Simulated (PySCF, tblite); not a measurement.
# C7H7F: changes of charge, part 2 of 2

tblite 0.8.0 and PySCF 2.14.0. Atoms count from 0.

## Step 12: Relaxing the molecule at PBE0-D3(BJ)/def2-SVP

This step treats C7H7F+ (doublet), labelled `C[C]1C=C(F)C=C[CH+]1` (the label fixes atoms and charge, not where charge and spin sit).

The job: settings as JSON, then the geometry in Å.

```
{"job": {"xc": "PBE0", "basis": "def2-SVP", "d3": "d3bj", "grid": 1, "kind": "geom"}, "charge": 1, "multiplicity": 2}
C      2.167855    -0.375860    -0.060647
C      0.733384    -0.093678    -0.029672
C     -0.194299    -1.191931    -0.006409
C     -1.557463    -0.978137     0.017225
C     -2.049159     0.319441     0.034177
C     -1.130061     1.405684     0.015009
F     -1.622730     2.624305     0.028613
C      0.234626     1.210702    -0.015785
H      2.398795    -1.191202    -0.753250
H      2.487066    -0.770083     0.915564
H      2.766587     0.504440    -0.280176
H      0.196749    -2.199563    -0.009988
H     -2.241209    -1.813182     0.028630
H     -3.109072     0.530401     0.067177
H      0.897232     2.063404    -0.030473
```

Output:

```text
step   0  E = -369.80523307  max force = 0.024086
step   1  E = -369.80572224  max force = 0.010686
step   2  E = -369.80717709  max force = 0.005100
step   3  E = -369.80732091  max force = 0.003539
step   4  E = -369.80749691  max force = 0.001608
step   5  E = -369.80748614  max force = 0.001774
step   6  E = -369.80752804  max force = 0.000563
step   7  E = -369.80752496  max force = 0.000653
step   8  E = -369.80753362  max force = 0.000202
optimisation converged
```

Run time: 1.9 min. Hardware: 1 thread of Arm Neoverse V2, shared host; peak memory 0.59 GiB.

Step by step:

```csv
step,energy from step 0 (eV),largest force component (eV/Å)
0,0.0000,1.2386
1,-0.0133,0.5495
2,-0.0529,0.2623
3,-0.0568,0.1820
4,-0.0616,0.0827
5,-0.0613,0.0912
6,-0.0624,0.0290
7,-0.0624,0.0336
8,-0.0626,0.0104
```

Close pairs (by a distance rule), those that changed most:

```csv
bond,before (Å),after (Å),change (Å)
C5–F6,1.315,1.291,-0.024
C2–C3,1.380,1.400,+0.020
C1–C2,1.438,1.455,+0.017
C4–C5,1.423,1.440,+0.016
C0–C1,1.462,1.478,+0.015
C5–C7,1.379,1.394,+0.015
C2–H11,1.081,1.094,+0.013
C3–H12,1.079,1.092,+0.012
```

The next job starts from the end point, and lists it.

```csv
at the end point,value
point group (found at 0.08 Å tolerance),C1
"rotational constants (GHz, main isotopes)","3.608, 1.788, 1.205"
⟨S²⟩,0.770
```

## Step 13: Harmonic vibrations (C7H7F+ (doublet), C[C]1C=C(F)C=C[CH+]1): PBE0-D3(BJ)/def2-SVP

The job: settings as JSON, then the geometry in Å.

```
{"job": {"xc": "PBE0", "basis": "def2-SVP", "d3": "d3bj", "grid": 2, "kind": "hessian"}, "charge": 1, "multiplicity": 2}
C      2.181608    -0.386037     0.163650
C      0.741171    -0.080696     0.038492
C     -0.216855    -1.164404     0.191524
C     -1.597985    -0.957154     0.093716
C     -2.065565     0.315517    -0.156276
C     -1.112498     1.383611    -0.307933
F     -1.583729     2.561383    -0.545201
C      0.265808     1.196596    -0.212104
H      2.461553    -1.208104    -0.518301
H      2.396242    -0.761357     1.181770
H      2.817192     0.484855    -0.034053
H      0.167877    -2.169224     0.389566
H     -2.291471    -1.791699     0.213736
H     -3.129379     0.551031    -0.245056
H      0.932634     2.051701    -0.338390
```

Output:

```text
coarse grid: 13032 points
cycle   1  E = -369.6937867683  dE =  1.490e+00  |g| = 3.699e-01  |ddm| = 3.174e+00
cycle   2  E = -369.6349475312  dE =  5.884e-02  |g| = 5.491e-01  |ddm| = 8.225e-01
cycle   3  E = -369.7529388994  dE = -1.180e-01  |g| = 5.854e-02  |ddm| = 4.840e-01
cycle   4  E = -369.7538899776  dE = -9.511e-04  |g| = 4.027e-02  |ddm| = 8.703e-02
cycle   5  E = -369.7547903421  dE = -9.004e-04  |g| = 1.215e-02  |ddm| = 4.890e-02
cycle   6  E = -369.7548837464  dE = -9.340e-05  |g| = 5.881e-03  |ddm| = 1.943e-02
cycle   7  E = -369.7549171021  dE = -3.336e-05  |g| = 1.958e-03  |ddm| = 1.090e-02
cycle   8  E = -369.7549245597  dE = -7.458e-06  |g| = 1.286e-03  |ddm| = 6.299e-03
final grid: 127664 points
cycle   9  E = -369.8075511206  dE = -2.924e-05  |g| = 4.761e-03  |ddm| = 2.453e-02
cycle  10  E = -369.8075484175  dE =  2.703e-06  |g| = 5.662e-03  |ddm| = 1.095e-02
cycle  11  E = -369.8075633092  dE = -1.489e-05  |g| = 1.289e-03  |ddm| = 6.566e-03
cycle  12  E = -369.8075641003  dE = -7.911e-07  |g| = 2.681e-04  |ddm| = 1.504e-03
cycle  13  E = -369.8075642417  dE = -1.414e-07  |g| = 2.274e-04  |ddm| = 6.724e-04
cycle  14  E = -369.8075644041  dE = -1.624e-07  |g| = 1.190e-04  |ddm| = 8.308e-04
cycle  15  E = -369.8075645209  dE = -1.168e-07  |g| = 5.602e-05  |ddm| = 1.144e-03
cycle  16  E = -369.8075645383  dE = -1.739e-08  |g| = 3.853e-05  |ddm| = 3.986e-04
cycle  17  E = -369.8075645435  dE = -5.198e-09  |g| = 1.536e-05  |ddm| = 2.357e-04
cycle  18  E = -369.8075645444  dE = -8.862e-10  |g| = 1.392e-05  |ddm| = 7.181e-05
cycle  19  E = -369.8075645450  dE = -5.842e-10  |g| = 2.748e-06  |ddm| = 9.212e-05
cycle  20  E = -369.8075645450  dE = -3.172e-11  |g| = 1.219e-06  |ddm| = 1.967e-05
converged SCF energy = -369.8075645450

mode    cm-1
  1     108.2
  2     174.5
  3     197.5
  4     303.4
  5     386.8
  6     426.3
  7     463.8
  8     524.7
  9     530.0
 10     613.2
 11     731.6
 12     801.2
 13     864.6
 14     915.4
 15     934.6
 16     993.6
 17    1010.9
 18    1014.0
 19    1015.3
 20    1109.2
 21    1127.3
 22    1197.3
 23    1279.7
 24    1343.6
 25    1381.2
 26    1410.1
 27    1417.6
 28    1448.9
 29    1450.6
 30    1534.7
 31    1562.0
 32    1635.5
 33    3033.6
 34    3108.0
 35    3203.7
 36    3223.3
 37    3237.5
 38    3244.1
 39    3250.6
ZPE 312.273  H(298)-E 333.568  G(298)-E 228.317 kJ/mol  S 353.01 J/(mol K)
```

Wall time 16 min (1 thread of Arm Neoverse V2, shared host); peak memory 2.4 GiB.

Zero-point energy 312.27 kJ/mol (xTB gave 296.79).

## Step 14: Single point (C7H7F): wB97X-D3(BJ)/ma-def2-TZVP

Geometry: PBE0-D3(BJ)/def2-SVP, that of another charge or spin state.

The job, as its differences from that of step 13:

```diff
@@ -1,2 +1,2 @@
-{"job": {"xc": "PBE0", "basis": "def2-SVP", "d3": "d3bj", "grid": 2, "kind": "hessian"}, "charge": 1, "multiplicity": 2}
+{"job": {"kind": "sp", "xc": "wB97X", "basis": "ma-def2-TZVP", "d3": "d3bj", "grid": 2}, "charge": 0, "multiplicity": 1}
 C      2.181608    -0.386037     0.163650
```

Output:

```text
coarse grid: 13032 points
cycle   1  E = -371.0390727670  dE =  1.663e+00  |g| = 5.120e-01  |ddm| = 3.664e+00
cycle   2  E = -371.0593640026  dE = -2.029e-02  |g| = 4.800e-01  |ddm| = 8.099e-01
cycle   3  E = -371.0935224500  dE = -3.416e-02  |g| = 5.560e-02  |ddm| = 2.864e-01
cycle   4  E = -371.0941459326  dE = -6.235e-04  |g| = 2.299e-02  |ddm| = 1.136e-01
cycle   5  E = -371.0942605221  dE = -1.146e-04  |g| = 5.698e-03  |ddm| = 3.255e-02
cycle   6  E = -371.0942677479  dE = -7.226e-06  |g| = 1.071e-03  |ddm| = 8.299e-03
final grid: 127664 points
cycle   7  E = -371.0743976309  dE = -6.260e-05  |g| = 5.171e-03  |ddm| = 1.049e-01
cycle   8  E = -371.0743984799  dE = -8.490e-07  |g| = 4.847e-03  |ddm| = 1.061e-02
cycle   9  E = -371.0744014956  dE = -3.016e-06  |g| = 4.725e-04  |ddm| = 2.551e-03
cycle  10  E = -371.0744015360  dE = -4.040e-08  |g| = 1.862e-04  |ddm| = 1.098e-03
cycle  11  E = -371.0744015454  dE = -9.347e-09  |g| = 2.895e-05  |ddm| = 2.955e-04
converged SCF energy = -371.0744015454
```

Wall time 21 s (1 thread of Arm Neoverse V2, shared host); peak memory 1.4 GiB.

## Step 15: Single point (C7H7F+ (doublet), C[C]1C=C(F)C=C[CH+]1): wB97X-D3(BJ)/ma-def2-TZVP

Geometry: PBE0-D3(BJ)/def2-SVP.

The job, as its differences from that of step 14:

```diff
@@ -1,2 +1,2 @@
-{"job": {"kind": "sp", "xc": "wB97X", "basis": "ma-def2-TZVP", "d3": "d3bj", "grid": 2}, "charge": 0, "multiplicity": 1}
+{"job": {"kind": "sp", "xc": "wB97X", "basis": "ma-def2-TZVP", "d3": "d3bj", "grid": 2}, "charge": 1, "multiplicity": 2}
 C      2.181608    -0.386037     0.163650
```

Output:

```text
final grid: 127664 points
cycle   1  E = -370.7461596670  dE = -2.315e-02  |g| = 1.654e-01  |ddm| = 4.651e-01
cycle   2  E = -370.7525096379  dE = -6.350e-03  |g| = 1.262e-01  |ddm| = 2.579e-01
cycle   3  E = -370.7597502929  dE = -7.241e-03  |g| = 2.116e-02  |ddm| = 9.914e-02
cycle   4  E = -370.7599670687  dE = -2.168e-04  |g| = 7.589e-03  |ddm| = 1.552e-02
cycle   5  E = -370.7600887939  dE = -1.217e-04  |g| = 3.803e-03  |ddm| = 1.717e-02
cycle   6  E = -370.7601160035  dE = -2.721e-05  |g| = 1.402e-03  |ddm| = 7.206e-03
cycle   7  E = -370.7601206677  dE = -4.664e-06  |g| = 6.197e-04  |ddm| = 3.829e-03
cycle   8  E = -370.7601216459  dE = -9.782e-07  |g| = 3.930e-04  |ddm| = 1.690e-03
cycle   9  E = -370.7601220845  dE = -4.386e-07  |g| = 2.426e-04  |ddm| = 8.445e-04
cycle  10  E = -370.7601223055  dE = -2.210e-07  |g| = 1.329e-04  |ddm| = 6.817e-04
cycle  11  E = -370.7601223801  dE = -7.466e-08  |g| = 5.047e-05  |ddm| = 5.462e-04
cycle  12  E = -370.7601223870  dE = -6.886e-09  |g| = 2.466e-05  |ddm| = 1.395e-04
converged SCF energy = -370.7601223870
```

Run time: 47 s. Hardware: 1 thread of Arm Neoverse V2, shared host; peak memory 1.6 GiB.

## Step 16: Changes of charge: wB97X-D3(BJ)/ma-def2-TZVP

This step combines the energies above: geometries from PBE0-D3(BJ)/def2-SVP, zero-point and thermal terms from PBE0-D3(BJ)/def2-SVP.

The job: settings as JSON, then the geometry in Å.

```
{"job": {"kind": "rx", "dirs": [1], "geom": {"xc": "PBE0", "basis": "def2-SVP", "d3": "d3bj", "grid": 1}, "hess": 1, "level": {"xc": "wB97X", "basis": "ma-def2-TZVP", "d3": "d3bj"}}, "charge": 0, "multiplicity": 1}
C      2.196897    -0.388437    -0.040685
C      0.717678    -0.132758    -0.027598
C     -0.193130    -1.198125    -0.012544
C     -1.565084    -0.963065     0.022628
C     -2.063878     0.338555     0.041453
C     -1.154841     1.387138     0.023773
F     -1.607835     2.640866     0.037676
C      0.217953     1.172395    -0.010622
H      2.461617    -1.169915    -0.769060
H      2.543185    -0.735001     0.946634
H      2.762698     0.519175    -0.292030
H      0.180922    -2.225075    -0.029718
H     -2.261186    -1.805195     0.033205
H     -3.133789     0.551862     0.066394
H      0.885921     2.036342    -0.025688
```

Output (the driver's rows laid out field by field):

```text
ionisation and electron attachment, wB97X-D3(BJ)/ma-def2-TZVP // PBE0-D3(BJ)/def2-SVP

row 1
  change                  oxidation
  charge                  1
  multiplicity            2
  vertical_ev             8.9838
  vertical_s2             0.774
  formula                 C7H7F
  smiles                  C[C]1C=C(F)C=C[CH+]1
  kept                    yes
  pieces                  1
  point_group             C1
  adiabatic_electronic_ev 8.8058
  adiabatic_ev            8.7628
  free_energy_ev          8.7434
  s2                      0.774
  bonds_moved             1 2 1.402 1.455; 4 5 1.388 1.44; 5 6 1.333 1.291; 0 1 1.501 1.478
  spin_on                 2 C 0.449; 4 C 0.291; 5 C 0.238; 1 C 0.141
  charge_moved            2 C 0.172; 5 C 0.138; 4 C 0.128; 6 F 0.114
  vertical_back_ev        8.552
  relaxation_parent_ev    0.2538
  relaxation_ion_ev       0.178
  reorganisation_ev       0.4318
```

Run time: 38 min. Hardware: 1 thread of Arm Neoverse V2, shared host; peak memory 1.6 GiB.

Energy taken up on oxidation, or given off on reduction (eV; adiabatic with zero-point energy):

```csv
change,product,vertical,adiabatic,free energy,reorganisation,⟨S²⟩
oxidation (multiplicity 2),C[C]1C=C(F)C=C[CH+]1,8.98,8.76,8.74,0.43,0.77
```

On oxidation to multiplicity 2 charge changes most on C2 (+0.17 e), C5 (+0.14 e), C4 (+0.13 e); the spin sits on C2 (0.45), C4 (0.29), C5 (0.24); the bond C1–C2 goes from 1.402 to 1.455 Å.

## Step 17: What came out

The summary covers parts 1 to 2.

| quantity | value |
| --- | --- |
| strongest single infrared mode (GFN2-xTB) | 1150 cm⁻¹, 55 km/mol |
| zero-point energy (GFN2-xTB) | 73.2 kcal/mol |
| point group | C1 |
| rotational constants (main isotopes) | 3.67, 1.76, 1.20 GHz |
| ionisation energy (wB97X-D3(BJ)/ma-def2-TZVP) | vertical 8.98 eV, adiabatic 8.76 eV |

In words: The lowest mode is imaginary (29i cm⁻¹), so the xTB geometry is not a minimum. The strongest single mode, at 1150 cm⁻¹, has its largest shares on H14, C5 and H11 (the list is cut at 3 atoms). Unscaled tight-binding wavenumbers are off by several per cent, some by more. Its intensities can rank the bands wrongly. Relaxing lowered the energy by 0.042 eV in 3 steps; the close pair that moved most is C5–F6, from 1.352 to 1.334 Å (PBE0/def2-SVP). At wB97X-D3(BJ)/ma-def2-TZVP, relaxation with the zero-point term after oxidation moves the energy taken up from 8.98 eV (vertical) to 8.76 eV (adiabatic, with zero-point energy).
